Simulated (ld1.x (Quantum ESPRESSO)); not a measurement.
# Potentials for Ir that differ in a few settings, part 2 of 3

Aim: generate and test one potential in full, then change a few of its settings and see what happens to hardness, ghosts and transferability.

ld1.x (Quantum ESPRESSO) 7.5; first potential PBE, fully relativistic. Earlier steps stand in the parts before.

### Step 5. Variant: waves 5s (bound): rcut 1.68, rcutus 1.88 bohr; 6s (bound): rcut 1.68, rcutus 1.88 bohr …

In full, the change is: waves 5s (bound): rcut 1.68, rcutus 1.88 bohr; 6s (bound): rcut 1.68, rcutus 1.88 bohr; 5p (bound): rcut 1.54, rcutus 2.00 bohr; 6p (bound, empty): rcut 1.54, rcutus 2.00 bohr; 5d (bound): rcut 1.58, rcutus 1.74 bohr; 5d channel at -0.1 Ry: rcut 1.58, rcutus 1.74 bohr; local potential all-electron potential smoothed inside 1.58 bohr (lloc = -1); augmentation GAUSS, radius 1.08 bohr.

Ir.in reads:

```
 &input
   title='Ir', zed=77., rel=2, dft='PBE', iswitch=3,
   config='[Xe] 4f14 5d7 6s1 6p0', rel_dist='average',
   nld=5, rlderiv=2.20, eminld=-10.0, emaxld=5.0, deld=0.04
 /
 &inputp
   pseudotype=3, lpaw=.true., tm=.true., lloc=-1, rcloc=1.58,
   nlcc=.true., new_core_ps=.true.,
   which_augfun='GAUSS', rmatch_augfun=1.08,
   file_pseudopw='Ir.UPF', file_wfcaegen='ae.wfc', file_wfcncgen='nc.wfc', file_beta='beta', file_chi='chi', file_wfcusgen='us.wfc'
 /
6
5S  1  0   2.00   0.00  1.68  1.88  0.0
6S  2  0   1.00   0.00  1.68  1.88  0.0
5P  2  1   6.00   0.00  1.54  2.00  0.0
6P  3  1   0.00   0.00  1.54  2.00  0.0
5D  3  2   7.00   0.00  1.58  1.74  0.0
5D  3  2   0.00  -0.10  1.58  1.74  0.0
 &test
   configts(1)='5s2 5p6 5d7 6s1 6p0'
 /
```

The run is started by

```
$ ld1.x < Ir.in > Ir.out
```

Output in Ir.out (without the banner and most projector matrices):

```text
     Program LD1 v.7.5
     [... all-electron run as in step 2 ...]


     --------------------- Generating PAW atomic setup --------------------

      Generating local potential from pseudized AE potential:
      Matching radius rcloc =   1.5800

      Local pseudo, rcloc= 1.578 Estimated cut-off energy=     9.91 Ry

      Computing core charge for nlcc:

       r > 0.77 : true rho core
      Core charge pseudized with two Bessel functions
      Integrated core pseudo-charge :  31.06

     Fully relativistic calculation: |psi|^2

     Wfc 5S LC norm =  0.99948105 SC norm =  0.00051889 missing  0.00000007
     Speed at rcutus      0.515 a.u.,  v/c =  0.003757,  (v/c)^2 = -0.00001412

     Wfc 6S LC norm =  0.99993074 SC norm =  0.00006506 missing  0.00000420
     Speed at rcutus      0.861 a.u.,  v/c =  0.006281,  (v/c)^2 =  0.00003945

     Wfc 5P LC norm =  0.99956226 SC norm =  0.00043764 missing  0.00000010
     Speed at rcutus      0.459 a.u.,  v/c =  0.003353,  (v/c)^2 = -0.00001124

     Wfc 5P LC norm =  0.99962878 SC norm =  0.00037065 missing  0.00000058
     Speed at rcutus      0.483 a.u.,  v/c =  0.003522,  (v/c)^2 = -0.00001241

     Wfc 6P LC norm =  0.99995829 SC norm =  0.00004092 missing  0.00000079
     Speed at rcutus      0.638 a.u.,  v/c =  0.004654,  (v/c)^2 =  0.00002166

     Wfc 6P LC norm =  0.99996560 SC norm =  0.00002904 missing  0.00000537
     Speed at rcutus      0.493 a.u.,  v/c =  0.003595,  (v/c)^2 =  0.00001292

     Wfc 5D LC norm =  0.99980719 SC norm =  0.00019273 missing  0.00000007
     Speed at rcutus      1.096 a.u.,  v/c =  0.008001,  (v/c)^2 =  0.00006402

     Wfc 5D LC norm =  0.99982109 SC norm =  0.00017313 missing  0.00000578
     Speed at rcutus      1.130 a.u.,  v/c =  0.008247,  (v/c)^2 =  0.00006802
      Wfc-us  5S rcutus= 1.880  Estimated cut-off energy=    16.46 Ry
      Wfc-us  6S rcutus= 1.880  Estimated cut-off energy=    33.52 Ry
      Wfc-us  5P rcutus= 1.976  Estimated cut-off energy=    22.69 Ry
      Wfc-us  5P rcutus= 1.976  Estimated cut-off energy=    22.27 Ry
      Wfc-us  6P rcutus= 1.976  Estimated cut-off energy=    42.48 Ry
      Wfc-us  6P rcutus= 1.976  Estimated cut-off energy=    41.58 Ry
      Wfc-us  5D rcutus= 1.744  Estimated cut-off energy=    37.85 Ry
      Wfc-us  5D rcutus= 1.744  Estimated cut-off energy=    37.69 Ry
      Wfc-us  5D rcutus= 1.744  Estimated cut-off energy=    42.32 Ry
      Wfc-us  5D rcutus= 1.744  Estimated cut-off energy=    41.29 Ry

     Required augmentation: GAUSS   radius:    1.080000
     Message from routine us2paw:
     GAUSS augmentation functions are ususally harder than BESSEL; use BESSEL instead unless you have discontinuity in local potential

     Estimated PAW energy = -878.273276 Ryd

     The PAW screened D coefficients
     4.22583     7.57240     0.00000     0.00000     0.00000     0.00000
     0.00000     0.00000     0.00000     0.00000
     7.57240     6.37807     0.00000     0.00000     0.00000     0.00000
     0.00000     0.00000     0.00000     0.00000
     0.00000     0.00000    -2.07662     0.00000     2.24400     0.00000
     0.00000     0.00000     0.00000     0.00000
     0.00000     0.00000     0.00000    -0.22767     0.00000     1.93784
     0.00000     0.00000     0.00000     0.00000
     0.00000     0.00000     2.24400     0.00000     1.85355     0.00000
     0.00000     0.00000     0.00000     0.00000
     0.00000     0.00000     0.00000     1.93784     0.00000     1.24056
     0.00000     0.00000     0.00000     0.00000
     0.00000     0.00000     0.00000     0.00000     0.00000     0.00000
     0.08802     0.00000     0.07137     0.00000
     0.00000     0.00000     0.00000     0.00000     0.00000     0.00000
     0.00000     0.18204     0.00000     0.13407
     0.00000     0.00000     0.00000     0.00000     0.00000     0.00000
     0.07137     0.00000     0.06292     0.00000
     0.00000     0.00000     0.00000     0.00000     0.00000     0.00000
     0.00000     0.13407     0.00000     0.10390

     The PAW descreened D coefficients (US)
     3.46841    -1.61730     0.00000     0.00000     0.00000     0.00000
     0.00000     0.00000     0.00000     0.00000
    -1.61730    -3.45636     0.00000     0.00000     0.00000     0.00000
     0.00000     0.00000     0.00000     0.00000
     0.00000     0.00000     6.42659     0.00000    -2.97431     0.00000
     0.00000     0.00000     0.00000     0.00000
     0.00000     0.00000     0.00000     4.52470     0.00000    -2.18951
     0.00000     0.00000     0.00000     0.00000
     0.00000     0.00000    -2.97431     0.00000    -6.10497     0.00000
     0.00000     0.00000     0.00000     0.00000
     0.00000     0.00000     0.00000    -2.18951     0.00000    -3.39298
     0.00000     0.00000     0.00000     0.00000
     0.00000     0.00000     0.00000     0.00000     0.00000     0.00000
     0.72934     0.00000     0.60828     0.00000
     0.00000     0.00000     0.00000     0.00000     0.00000     0.00000
     0.00000     0.51468     0.00000     0.45202
     0.00000     0.00000     0.00000     0.00000     0.00000     0.00000
     0.60828     0.00000     0.49688     0.00000
     0.00000     0.00000     0.00000     0.00000     0.00000     0.00000
     0.00000     0.45202     0.00000     0.38521

     ------------------- End of pseudopotential generation -------------------

     [... all-electron run as in step 2 ...]


     Computing logarithmic derivative in   2.19782
     Computing logarithmic derivative in   2.19782
     Computing the partial wave expansion
     R is outside the sphere for l=    0 j= 0.50
     R is outside the sphere for l=    0 j= 0.50
     R is outside the sphere for l=    1 j= 0.50
     R is outside the sphere for l=    1 j= 0.50
     R is outside the sphere for l=    1 j= 1.50
     R is outside the sphere for l=    1 j= 1.50
     R is outside the sphere for l=    2 j= 1.50
     R is outside the sphere for l=    2 j= 1.50
     R is outside the sphere for l=    2 j= 2.50
     R is outside the sphere for l=    2 j= 2.50

     ---------------------- Testing the pseudopotential ----------------------

     Ir
     dirac relativistic calculation

     atomic number is 77.00   valence charge is 17.00
     dft = SLA  PW   PBX  PBC   lsd =0 sic =0 latt =0  beta=0.20 tr2=1.0E-14
     mesh =1277 r(mesh) = 100.10249 xmin = -7.00 dx = 0.01250

     n l  j  nl             e AE (Ry)       e PS (Ry)    De AE-PS (Ry)
     1 0 0.5 5S   1( 2.00)       -7.79504       -7.79504        0.00000
     2 1 0.5 5P   1( 2.00)       -5.35671       -5.35671        0.00000
     2 1 1.5 5P   1( 4.00)       -4.35950       -4.35951        0.00000
     3 2 1.5 5D   1( 2.80)       -1.18281       -1.18281       -0.00000
     3 2 2.5 5D   1( 4.20)       -1.08976       -1.08977        0.00001
     2 0 0.5 6S   1( 1.00)       -0.99729       -0.99729        0.00000
     3 1 0.5 6P   1( 0.00)       -0.58440       -0.58439       -0.00001
     3 1 1.5 6P   1( 0.00)       -0.51075       -0.51075       -0.00000

     eps = 7.2E-16  iter =  9

     Etot =  -35715.341769 Ry,  -17857.670884 Ha, -485931.979888 eV
     Etotps =  -878.273282 Ry,    -439.136641 Ha,  -11949.516759 eV

     Ekin =     379.664165 Ry,     189.832082 Ha,    5165.594115 eV
     Encl =    -724.037189 Ry,    -362.018595 Ha,   -9851.027808 eV
     Ehrt =     163.483588 Ry,      81.741794 Ha,    2224.307523 eV
     Ecxc =    -697.383845 Ry,    -348.691923 Ha,   -9488.390590 eV
     (Ecc =    -132.403434 Ry,     -66.201717 Ha,   -1801.440498 eV)

     ---------------------- End of pseudopotential test ----------------------
```

Wall time 2.6 s (1 thread, shared host). (Generation and the later configuration tests together.)

The new file went through the configuration test as well (its log is not shown).

4 tests gave no usable energy difference (5s2 5p6 5d6 6s2 6p0; 5s2 5p6 5d7 6s0 6p1; 5s2 5p6 5d7 6s1 6p1; 5s2 5p6 5d6 6s2 6p1); the test run stopped with "negative rho".

The tests as a table, with energies relative to 5s2 5p6 5d7 6s1 6p0.

```tsv
valence configuration	charge	ΔE all-electron (eV)	error AE − PS (meV)
5s2 5p6 5d7 6s2 6p0	0	-9.888	+3.2
5s2 5p6 5d7 6s0 6p0	+2	17.474	+0.3
5s2 5p6 5d6 6s0 6p0	+3	48.009	+15
```

With this change the largest error in the tests that it solved is +15 meV (5s2 5p6 5d6 6s0 6p0).

(Part 2 of 3 ends here.)
